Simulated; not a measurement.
# In8Cu8TeSe15: levels at named points, part 2 of 4

Aim: the gap, band edges and levels at named points of In8Cu8TeSe15.

DFT PBEsol, scalar-relativistic, plane waves, PAW.

## 3. A loose first relaxation

Input file input.yaml:

```yaml
crystal:
  lattice:
    - [-5.80046806, -5.80046806, 0.0]
    - [5.80046806, -5.80046806, 0.0]
    - [0.0, 0.0, 11.65527404]
  atoms:
    - { symbol: In, position: [0.5, 0.5, 0.5] }
    - { symbol: In, position: [0.5, 0.0, 0.0] }
    - { symbol: In, position: [0.0, 0.0, 0.5] }
    - { symbol: In, position: [0.0, 0.5, 0.0] }
    - { symbol: In, position: [0.25, 0.75, 0.25] }
    - { symbol: In, position: [0.25, 0.25, 0.75] }
    - { symbol: In, position: [0.75, 0.25, 0.25] }
    - { symbol: In, position: [0.75, 0.75, 0.75] }
    - { symbol: Cu, position: [0.5, 0.5, 0.0] }
    - { symbol: Cu, position: [0.5, 0.0, 0.5] }
    - { symbol: Cu, position: [0.0, 0.0, 0.0] }
    - { symbol: Cu, position: [0.0, 0.5, 0.5] }
    - { symbol: Cu, position: [0.25, 0.25, 0.25] }
    - { symbol: Cu, position: [0.25, 0.75, 0.75] }
    - { symbol: Cu, position: [0.75, 0.75, 0.25] }
    - { symbol: Cu, position: [0.75, 0.25, 0.75] }
    - { symbol: Te, position: [0.26131, 0.48869, 0.125] }
    - { symbol: Se, position: [0.26131, 0.98869, 0.625] }
    - { symbol: Se, position: [0.76131, 0.98869, 0.125] }
    - { symbol: Se, position: [0.76131, 0.48869, 0.625] }
    - { symbol: Se, position: [0.48869, 0.23869, 0.375] }
    - { symbol: Se, position: [0.48869, 0.73869, 0.875] }
    - { symbol: Se, position: [0.98869, 0.73869, 0.375] }
    - { symbol: Se, position: [0.98869, 0.23869, 0.875] }
    - { symbol: Se, position: [0.23869, 0.51131, 0.625] }
    - { symbol: Se, position: [0.23869, 0.01131, 0.125] }
    - { symbol: Se, position: [0.73869, 0.01131, 0.625] }
    - { symbol: Se, position: [0.73869, 0.51131, 0.125] }
    - { symbol: Se, position: [0.01131, 0.76131, 0.875] }
    - { symbol: Se, position: [0.01131, 0.26131, 0.375] }
    - { symbol: Se, position: [0.51131, 0.26131, 0.875] }
    - { symbol: Se, position: [0.51131, 0.76131, 0.375] }
basis:
  ecutwfc: 420
kpoints:
  mp_grid: { grid: [4, 4, 2] }
hamiltonian:
  xc: pbesol
scf:
  occupations: { method: gaussian, width: 0.1 }
output:
  forces: true
  stress: true
  eigenvalues: true
relax:
  adjacent_minimum: "off"
  f_tol: 0.05
  max_steps: 80
  cell: { stress_tol: 0.5 }
```

Launch:

```console
$ dft run input.yaml --threads 8 --pin off --max-ram 22528MiB --backend cpu --events-out ev --progress --plain --runs-dir out
```

The log of the run:

```text
Warning: RAYON_NUM_THREADS=8 ignored (pool sized by the plan → 8); use --threads N
Engine: dft, aarch64-unknown-linux-gnu
Pseudopotentials: kind: paw
Pseudopotential: In, paw, valence charge 13, recommended cutoff 420 eV (normal), In.paw
Pseudopotential: Cu, paw, valence charge 19, recommended cutoff 420 eV (normal), Cu.paw
Pseudopotential: Te, paw, valence charge 16, recommended cutoff 420 eV (normal), Te.paw
Pseudopotential: Se, paw, valence charge 16, recommended cutoff 420 eV (normal), Se.paw
Functional definition: PBEsol
  exchange = pbesol_x
  correlation = pbesol_c
Crystal: 32 atoms, lattice volume = 784.293 Å³
Basis set: ecut = 420 eV, 15399 PW (Γ), exchange–correlation on 120×120×160 points (8 copies of the dense FFT grid, shifted against one another)
Bands: 308, of which v1, the nominal top of the filled ones, is band 256 counted from 1 (255 counted from 0)
Symmetry: 2 space group operations
Space group: C2 (ITA 5), of the structure as read, at distance tolerance 9.2e-5 Å
k-points: 14 of 32 (time reversal used)
Non-local potential: In, projectors of the file, l = 0: 2, l = 1: 2, l = 2: 2, l = 3: 2
Non-local potential: Cu, projectors of the file, l = 0: 3, l = 1: 2, l = 2: 3, l = 3: 1
Non-local potential: Te, projectors of the file, l = 0: 2, l = 1: 2, l = 2: 2, l = 3: 2
Non-local potential: Se, projectors of the file, l = 0: 2, l = 1: 2, l = 2: 3, l = 3: 1
PAW form: soft (Blöchl's): semilocal exchange-correlation on the pseudo side does not see the compensation charge
PAW frozen core: In, regenerated for the run's functional, and the local potential with it (the file was generated under x = pbe(κ = 0.804, μ = 0.2195149727645171), c = pbe(β = 0.06672455060314922))
PAW frozen core: Cu, regenerated for the run's functional, and the local potential with it (the file was generated under x = pbe(κ = 0.804, μ = 0.2195149727645171), c = pbe(β = 0.06672455060314922))
PAW frozen core: Te, regenerated for the run's functional, and the local potential with it (the file was generated under x = pbe(κ = 0.804, μ = 0.2195149727645171), c = pbe(β = 0.06672455060314922))
PAW frozen core: Se, regenerated for the run's functional, and the local potential with it (the file was generated under x = pbe(κ = 0.804, μ = 0.2195149727645171), c = pbe(β = 0.06672455060314922))
PAW one-centre angular grid: In, 590 points (default); XC on 64 Gauss nodes
PAW one-centre angular grid: Cu, 590 points (default); XC on 64 Gauss nodes
PAW one-centre angular grid: Te, 590 points (default); XC on 64 Gauss nodes
PAW one-centre angular grid: Se, 590 points (default); XC on 64 Gauss nodes
Initial density: superposition of atomic densities (neutral atoms: chi_scale 0, normalization atom), corrected by the library's trained network
Initial wavefunctions: pseudopotential atomic-orbital guess
Functional: x = pbesol(κ = 0.804, μ = 0.12345679012345678), c = pbesol(β = 0.046)
SCF iter   1: F=—  HF=-185190.070431 eV  |F-HF|=—  |Δ(HF+E_count)|=         —  Δρ=7.73e-3  dr2=3.29e-1  ethr=1.77e-3  ⟨swp⟩=6.0  Hψ=15609  notcnv=0  defer=66
preconditioner: auto → LDOS  [insulator: Δε(μ)=0.692 eV  Ē_g=11.630 eV  σ=0.100 eV  W_gap=0.69  n_scr=228 (ndim 8)  ℏωp=22.5 eV  f_vac=0.132  D(μ)=1.33/eV (n_scr^D=2)  ε∞_Penn≈4.7  β→1.0]
SCF iter   2: F=—  HF=-185190.401437 eV  |F-HF|=—  |Δ(HF+E_count)|=   3.31e-1  Δρ=1.82e-2  dr2=1.76e0  ethr=6.42e-5  ⟨swp⟩=2.0  Hψ=8648  notcnv=0  defer=634
SCF iter   3: F=—  HF=-185190.011977 eV  |F-HF|=—  |Δ(HF+E_count)|=   3.89e-1  Δρ=3.19e-3  dr2=5.74e-2  ethr=6.42e-5  ⟨swp⟩=2.0  Hψ=7356  notcnv=0  defer=634
SCF iter   4: F=—  HF=-185189.998770 eV  |F-HF|=—  |Δ(HF+E_count)|=   1.32e-2  Δρ=3.74e-4  dr2=6.93e-4  ethr=1.12e-5  ⟨swp⟩=2.0  Hψ=5722  notcnv=0  defer=235
SCF iter   5: F=—  HF=-185189.998619 eV  |F-HF|=—  |Δ(HF+E_count)|=   1.51e-4  Δρ=1.91e-4  dr2=1.96e-4  ethr=1.35e-7  ⟨swp⟩=2.0  Hψ=7239  notcnv=0  defer=235
SCF iter   6: F=—  HF=-185189.998570 eV  |F-HF|=—  |Δ(HF+E_count)|=   4.87e-5  Δρ=3.50e-5  dr2=8.32e-6  ethr=3.83e-8  ⟨swp⟩=2.0  Hψ=7267  notcnv=0  defer=235
SCF iter   7: F=—  HF=-185189.998321 eV  |F-HF|=—  |Δ(HF+E_count)|=   2.49e-4  Δρ=9.24e-6  dr2=7.89e-7  ethr=1.62e-9  ⟨swp⟩=2.0  Hψ=7267  notcnv=0  defer=235
SCF iter   8: F=—  HF=-185189.998321 eV  |F-HF|=—  |Δ(HF+E_count)|=   1.34e-9  Δρ=5.01e-6  dr2=2.48e-7  ethr=1.95e-11  ⟨swp⟩=11.4  Hψ=23185  notcnv=0
SCF iter   9: F=-185189.998321 eV  HF=-185189.998321 eV  |F-HF|=3.14e-9  |Δ(HF+E_count)|=   1.49e-8  Δρ=1.27e-6  dr2=1.56e-8  ethr=1.95e-11  ⟨swp⟩=4.0  Hψ=11810  notcnv=0
SCF 1 converged in 9 iterations: F = -185189.998321 eV  dr2 = 1.56e-8
relax step   1: F+E_penalty+E_count = -185189.99832089 eV  Δ(F+E_penalty+E_count) = +0.000e0 eV  max|allowed force component| = 1.545e0 eV/Å  Δτ_max = 0.0000 Å  P = +0.327 GPa  Ω = 784.293 Å³  (9 SCF iters, dr2 threshold 1.00e-7 eV, accepted)
[... 15 lines left out ...]
relax step   2: F+E_penalty+E_count = -185190.38965256 eV  Δ(F+E_penalty+E_count) = -3.913e-1 eV  max|allowed force component| = 1.065e0 eV/Å  Δτ_max = 0.1956 Å  P = -1.062 GPa  Ω = 795.705 Å³  energy of the carried Pulay correction = -2.641e-3 eV  (8 SCF iters, dr2 threshold 3.20e-6 eV, accepted)
[... 12 lines left out ...]
relax step   3: F+E_penalty+E_count = -185190.54604430 eV  Δ(F+E_penalty+E_count) = -1.564e-1 eV  max|allowed force component| = 3.161e-1 eV/Å  Δτ_max = 0.0574 Å  P = +0.068 GPa  Ω = 779.957 Å³  energy of the carried Pulay correction = +1.013e-3 eV  (7 SCF iters, dr2 threshold 3.20e-6 eV, accepted)
[... 11 lines left out ...]
relax step   4: F+E_penalty+E_count = -185190.56515043 eV  Δ(F+E_penalty+E_count) = -1.911e-2 eV  max|allowed force component| = 6.098e-2 eV/Å  Δτ_max = 0.0517 Å  P = -0.020 GPa  Ω = 780.954 Å³  energy of the carried Pulay correction = +7.799e-4 eV  (6 SCF iters, dr2 threshold 3.20e-6 eV, accepted)
[... 11 lines left out ...]
relax step   5: F+E_penalty+E_count = -185190.56610372 eV  Δ(F+E_penalty+E_count) = -9.533e-4 eV  max|allowed force component| = 4.738e-3 eV/Å  Δτ_max = 0.0089 Å  P = -0.002 GPa  Ω = 780.751 Å³  energy of the carried Pulay correction = +8.275e-4 eV  (6 SCF iters, dr2 threshold 2.32e-7 eV, accepted)
[... 7 lines left out ...]
relax step   6: F+E_penalty+E_count = -185190.56523899 eV  Δ(F+E_penalty+E_count) = +8.647e-4 eV  max|allowed force component| = 4.688e-3 eV/Å  Δτ_max = 0.0000 Å  P = -0.002 GPa  Ω = 780.751 Å³  stress off target by 7.15e-3 GPa  SCF on the basis re-selected at this cell (its energy is not comparable with the rows above)  (4 SCF iters)
basis re-selected at this cell: Δ(F+E_penalty+E_count) = +8.647e-4 eV, ΔP = -0.000 GPa vs the last step (what re-selecting the basis moved, of the pressure what is left beyond the Pulay correction that the steps carried, after the strain that the cell walked since its last selection, with what the two solves' SCF thresholds leave and, on support functions, any second-order correction that the steps lacked; it is no measure of the basis error at this ecutwfc). This SCF's stress stands 7.15e-3 GPa from its target on what of the cell is left free (relax.cell.stress_tol is 5.00e-1 GPa) and its largest allowed force component is 4.69e-3 eV/Å (relax.f_tol is 5.00e-2 eV/Å): within both
SCF converged after 4 iterations
Free energy (F): -185190.565239 eV
Harris-Foulkes:  -185190.565239 eV  (|F-HF|=1.02e-8)
Internal energy: -185190.558367 eV  (E = F + TS)
E sigma→0 (E₀):  -185190.561803 eV
Entropy (-TS):   -0.006872 eV (-0.215 meV/atom)
Fermi energy:    8.670230 eV
--- Per-component energies (eV) ---
  E_band       = -10398.067921
  E_kinetic    = 6312.106723
  E_local      = -96190.784101  (includes V_loc(G=0)·N_el)
  E_nonlocal   = -3042.542086
  E_hartree    = 44527.844144
  E_xc         = -4082.095563
  E_vxc        = -3283.705259  (∫ρ·V_xc dr)
  E_paw        = -78351.448464  (= ΣΔE_a)
  E_vpaw       = -3248.819316  (= ΣTr[D̂ρ^β])
  E_aug_tail   = -0.006869  (compensation charges beyond the density's cutoff)
  E_ewald      = -54382.670559
  E_core_change = 19.038409  (= ΣΔE_core)
  E_smearing   = -0.006872  (= −TS)
  E_closure    = -0.000000  (closes the sum)
  Σ components = -185190.565239   (vs F -185190.565239, Δ=0.00e0)
--- Forces (eV/Å), atoms counted from 1 ---
  atom   1  In    -0.00021868     0.00073969    -0.00121314
  atom   2  In     0.00171413     0.00160647     0.00097068
  atom   3  In     0.00002397    -0.00107488    -0.00115501
  atom   4  In    -0.00152033    -0.00255726    -0.00124481
  atom   5  In    -0.00152033     0.00255726     0.00124481
  atom   6  In    -0.00021868    -0.00073969     0.00121314
  atom   7  In     0.00171413    -0.00160647    -0.00097068
  atom   8  In     0.00002397     0.00107488     0.00115501
  atom   9  Cu    -0.00276407    -0.00047530    -0.00255711
  atom  10  Cu     0.00023047     0.00383122     0.00397098
  atom  11  Cu     0.00189046     0.00119478    -0.00001145
  atom  12  Cu     0.00152034    -0.00290798     0.00022274
  atom  13  Cu    -0.00276407     0.00047530     0.00255711
  atom  14  Cu     0.00152034     0.00290798    -0.00022274
  atom  15  Cu     0.00189046    -0.00119478     0.00001145
  atom  16  Cu     0.00023047    -0.00383122    -0.00397098
  atom  17  Te     0.00100653     0.00000000     0.00000000
  atom  18  Se    -0.00364063    -0.00108371    -0.00380535
  atom  19  Se    -0.00089670     0.00000000     0.00000000
  atom  20  Se    -0.00364063     0.00108371     0.00380535
  atom  21  Se     0.00112857    -0.00468777    -0.00195771
  atom  22  Se     0.00192660    -0.00335630    -0.00146902
  atom  23  Se    -0.00263020    -0.00024942     0.00150142
  atom  24  Se     0.00140613    -0.00343216     0.00437502
  atom  25  Se     0.00406815     0.00000000     0.00000000
  atom  26  Se    -0.00181009    -0.00366128    -0.00414940
  atom  27  Se     0.00132749     0.00000000     0.00000000
  atom  28  Se    -0.00181009     0.00366128     0.00414940
  atom  29  Se    -0.00263020     0.00024942    -0.00150142
  atom  30  Se     0.00192660     0.00335630     0.00146902
  atom  31  Se     0.00112857     0.00468777     0.00195771
  atom  32  Se     0.00140613     0.00343216    -0.00437502
  max |Σ_I F_I| component: 1.88e-5 eV/Å
--- Stress (GPa, compression-positive) ---
        0.002853      -0.000000      -0.000000
       -0.000000      -0.006528       0.001767
       -0.000000       0.001767      -0.002153
  P = ⅓ Tr σ = -0.0019 GPa (-0.019 kbar)
--- Band table (eV; the first three rows and the last of 14) ---
  k-point 0: bands = ["-102.9897", "-102.9897", "-102.9170", "-102.9170", "-102.9142", "-102.9142", "-102.9094", "-102.9094", "-60.5591", "-60.5591", "-60.5292", "-60.5292", "-60.5257", "-60.5257", "-60.4907", "-60.4906", "-60.4904", "-60.4904", "-60.4807", "-60.4807", "-60.4587", "-60.4587", "-60.4527", "-60.4527", "-60.4526", "-60.4526", "-60.4503", "-60.4502", "-60.4490", "-60.4490", "-60.4480", "-60.4480", "-39.4440", "-39.4436", "-39.4314", "-39.4309", "-39.4230", "-39.4230", "-39.4228", "-39.4228", "-39.4213", "-39.4213", "-39.4208", "-39.4208", "-39.4146", "-39.4146", "-39.4143", "-39.4143", "-39.4137", "-39.4137", "-39.4136", "-39.4136", "-39.4113", "-39.4113", "-39.4092", "-39.4092", "-39.4051", "-39.4051", "-39.4040", "-39.4040", "-39.3892", "-39.3876", "-39.3862", "-39.3765", "-39.3720", "-39.3710", "-39.3710", "-39.3632", "-39.3632", "-39.3631", "-39.3631", "-39.3595", "-39.3593", "-39.3590", "-39.3590", "-39.3535", "-39.3535", "-39.3519", "-39.3519", "-39.3515", "-39.3515", "-39.3474", "-39.3474", "-39.3467", "-39.3437", "-39.3437", "-39.3434", "-39.3434", "-39.3413", "-39.3413", "-39.3405", "-39.3405", "-39.3339", "-39.3339", "-39.3326", "-39.3326", "-39.3309", "-39.3309", "-39.3301", "-39.3301", "-39.3290", "-39.3290", "-39.3290", "-39.3219", "-39.3219", "-39.3150", "-39.3008", "-28.1410", "-28.1356", "-28.0608", "-28.0459", "-28.0283", "-6.6042", "-6.5997", "-6.5972", "-6.5907", "-6.5666", "-6.5631", "-6.5591", "-6.5486", "-6.5250", "-6.4802", "-6.4702", "-6.4528", "-6.4465", "-6.4427", "-6.3548", "-6.3191", "-6.3055", "-6.3035", "-6.2925", "-6.2903", "-6.2799", "-6.2705", "-6.2573", "-6.2549", "-6.2463", "-6.2457", "-6.2395", "-6.2373", "-6.2295", "-6.2267", "-6.2209", "-6.2209", "-6.2092", "-6.2068", "-6.1994", "-6.1987", "-6.1752", "-6.1748", "-6.1683", "-6.1655", "-5.5482", "-4.9108", "-4.8657", "-4.6278", "-4.6261", "-4.6228", "-4.5384", "-4.4128", "-4.4094", "-4.4049", "-4.3164", "-4.1881", "-4.1818", "-4.1702", "-4.1615", "-2.6706", "1.9904", "2.0236", "2.0465", "2.0668", "2.0886", "2.1944", "2.2052", "2.6167", "3.2949", "3.3324", "3.3470", "3.3612", "3.4294", "4.0657", "4.0853", "4.2325", "4.3040", "4.5235", "4.5556", "4.5576", "4.6016", "4.7904", "4.8212", "4.8951", "4.9196", "5.0363", "5.0581", "5.0793", "5.0860", "5.0998", "5.1094", "5.1492", "5.1578", "5.1846", "5.1908", "5.2795", "5.2872", "5.3649", "5.3747", "5.3971", "5.4227", "5.4340", "5.4825", "5.4876", "5.5631", "5.5669", "5.6730", "5.7981", "6.3272", "6.3536", "6.3593", "6.4101", "6.4619", "6.4911", "6.4987", "6.5170", "6.5181", "6.5301", "6.5310", "6.7114", "6.7146", "6.7324", "6.7428", "6.7869", "6.7898", "6.8068", "6.9236", "7.0712", "7.0944", "7.2449", "7.2551", "7.2902", "7.3345", "7.3838", "7.4397", "7.6378", "7.6712", "7.6921", "7.7033", "7.7587", "7.7673", "8.0417", "8.0469", "8.0727", "8.1495", "8.2536", "8.5995", "8.6087", "8.6233", "9.3277", "9.3704", "9.3720", "9.5175", "10.1058", "10.1193", "10.2875", "10.3293", "10.3466", "10.3684", "11.0365", "11.1094", "11.5873", "11.5962", "11.6233", "11.7838", "12.2736", "12.2967", "12.3880", "12.4406", "12.8433", "12.9461", "12.9680", "12.9875", "12.9972", "13.3055", "13.3250", "13.3464", "13.3467", "13.3928", "13.4076", "13.4709", "13.7413", "14.1778", "14.1998", "14.2460", "14.2659", "14.3916", "14.4062", "14.5046", "14.5367", "14.5731", "14.5737", "14.7479", "14.7723", "14.7749", "14.7781", "14.8556", "14.9053", "15.0014", "15.0977"]
[... 3 lines left out ...]
--- Relaxed structure (5 steps of the walk, 5 accepted, 1 SCFs on fresh bases) ---
  F+E_penalty+E_count = -185190.56523899 eV   max|allowed force component| = 4.688e-3 eV/Å   (the final SCF, on the basis selected at the relaxed cell)
  cell:  # Å, volume = 780.7510 Å³
    - [-5.79214248526406, -5.788083346497115, 0.00026549695469769774]
    - [5.79214248526406, -5.788083346497115, 0.00026549695469770077]
    - [3.0901135080337978e-18, -0.0005334810452843266, 11.644169914128128]
  atoms:
    - { symbol: In, position: [0.49942068914202237, 0.5005754996916453, 0.5000493617425419] }
    - { symbol: In, position: [0.49971935069546913, -0.0006057094712393795, 0.00020366393009803362] }
    - { symbol: In, position: [-0.0018361901245208302, 0.00038268661439756936, 0.5022237030118478] }
    - { symbol: In, position: [-0.008127420929892376, 0.5011636717219794, -0.0056912065482041165] }
    - { symbol: In, position: [0.24883632827802063, 0.7581274209298924, 0.25569120654820415] }
    - { symbol: In, position: [0.249424500308355, 0.25057931085797785, 0.7499506382574583] }
    - { symbol: In, position: [0.7506057094712395, 0.25028064930453103, 0.249796336069902] }
    - { symbol: In, position: [0.7496173133856027, 0.7518361901245211, 0.7477762969881525] }
    - { symbol: Cu, position: [0.5146190582989629, 0.5004874643115689, -0.00898672416544538] }
    - { symbol: Cu, position: [0.4993792281491412, -0.0008559258862324625, 0.5022958305152394] }
    - { symbol: Cu, position: [-0.0017610310079732773, 0.00040836722662863234, -0.00044496125197795566] }
    - { symbol: Cu, position: [0.00017324816316297302, 0.501247069699203, 0.50052091461574] }
    - { symbol: Cu, position: [0.24951253568843118, 0.23538094170103713, 0.25898672416544544] }
    - { symbol: Cu, position: [0.24875293030079712, 0.7498267518368371, 0.7494790853842601] }
    - { symbol: Cu, position: [0.7495916327733716, 0.7517610310079734, 0.250444961251978] }
    - { symbol: Cu, position: [0.7508559258862325, 0.2506207718508589, 0.7477041694847609] }
    - { symbol: Te, position: [0.2724342115870659, 0.4775657884129341, 0.12500000000000003] }
    - { symbol: Se, position: [0.26577755575903156, 0.9836271645323873, 0.6255777174652277] }
    - { symbol: Se, position: [0.7664237327045383, 0.9835762672954617, 0.12500000000000003] }
    - { symbol: Se, position: [0.7663728354676128, 0.48422244424096855, 0.6244222825347726] }
    - { symbol: Se, position: [0.48652122691611527, 0.23099574406017218, 0.37801405481626793] }
    - { symbol: Se, position: [0.48396840593869545, 0.7351717645967005, 0.8722824503264315] }
    - { symbol: Se, position: [0.9807315756716396, 0.7353515291541505, 0.377183354636198] }
    - { symbol: Se, position: [0.9813313822583414, 0.2315724089068231, 0.8728886349896355] }
    - { symbol: Se, position: [0.23296779388480604, 0.5170322061151938, 0.6250000000000002] }
    - { symbol: Se, position: [0.23163763451434394, 0.016009555011239168, 0.12439970951569101] }
    - { symbol: Se, position: [0.7321508385484742, 0.01784916145152574, 0.6250000000000002] }
    - { symbol: Se, position: [0.7339904449887609, 0.5183623654856562, 0.12560029048430907] }
    - { symbol: Se, position: [0.014648470845849533, 0.7692684243283605, 0.8728166453638023] }
    - { symbol: Se, position: [0.014828235403299436, 0.2660315940613046, 0.3777175496735689] }
    - { symbol: Se, position: [0.5190042559398279, 0.26347877308388484, 0.8719859451837325] }
    - { symbol: Se, position: [0.518427591093177, 0.7686686177416588, 0.3771113650103649] }
```

Wall time 9.5 min (8 threads of Arm Neoverse V1, shared host); peak memory 9.1 GiB.

Step by step:

```
step  E - E(step 1) (eV/cell)  largest force component (eV/Å)  pressure (GPa)  volume (Å³)
   1                   0.0000                          1.5450            0.33       784.29
   2                  -0.3913                          1.0647           -1.06       795.71
   3                  -0.5477                          0.3161            0.07       779.96
   4                  -0.5668                          0.0610           -0.02       780.95
   5                  -0.5678                          0.0047            0.00       780.75
   6                  -0.5669                          0.0047            0.00       780.75
```

Step 1 is the start. Step 6 repeats the geometry before it on a plane-wave basis chosen anew for that cell, so its energy need not be comparable with the rows above.

|  | before | after | change |
| --- | --- | --- | --- |
| a (Å) | 8.203 | 8.188 | -0.2 % |
| b (Å) | 8.203 | 8.188 | -0.2 % |
| c (Å) | 11.655 | 11.644 | -0.1 % |
| γ (°) | 90.00 | 90.04 | 0.0 % |
| volume (Å³/atom) | 24.51 | 24.40 | -0.5 % |
| shortest distance (Å) | 2.442 | 2.381 | -2.5 % |
| space group (0.01 Å) | C2 | C2 | same |

The run keeps the 2 symmetry operations of the start, so it could not have lowered the symmetry.

(Continued in part 3 of 4.)
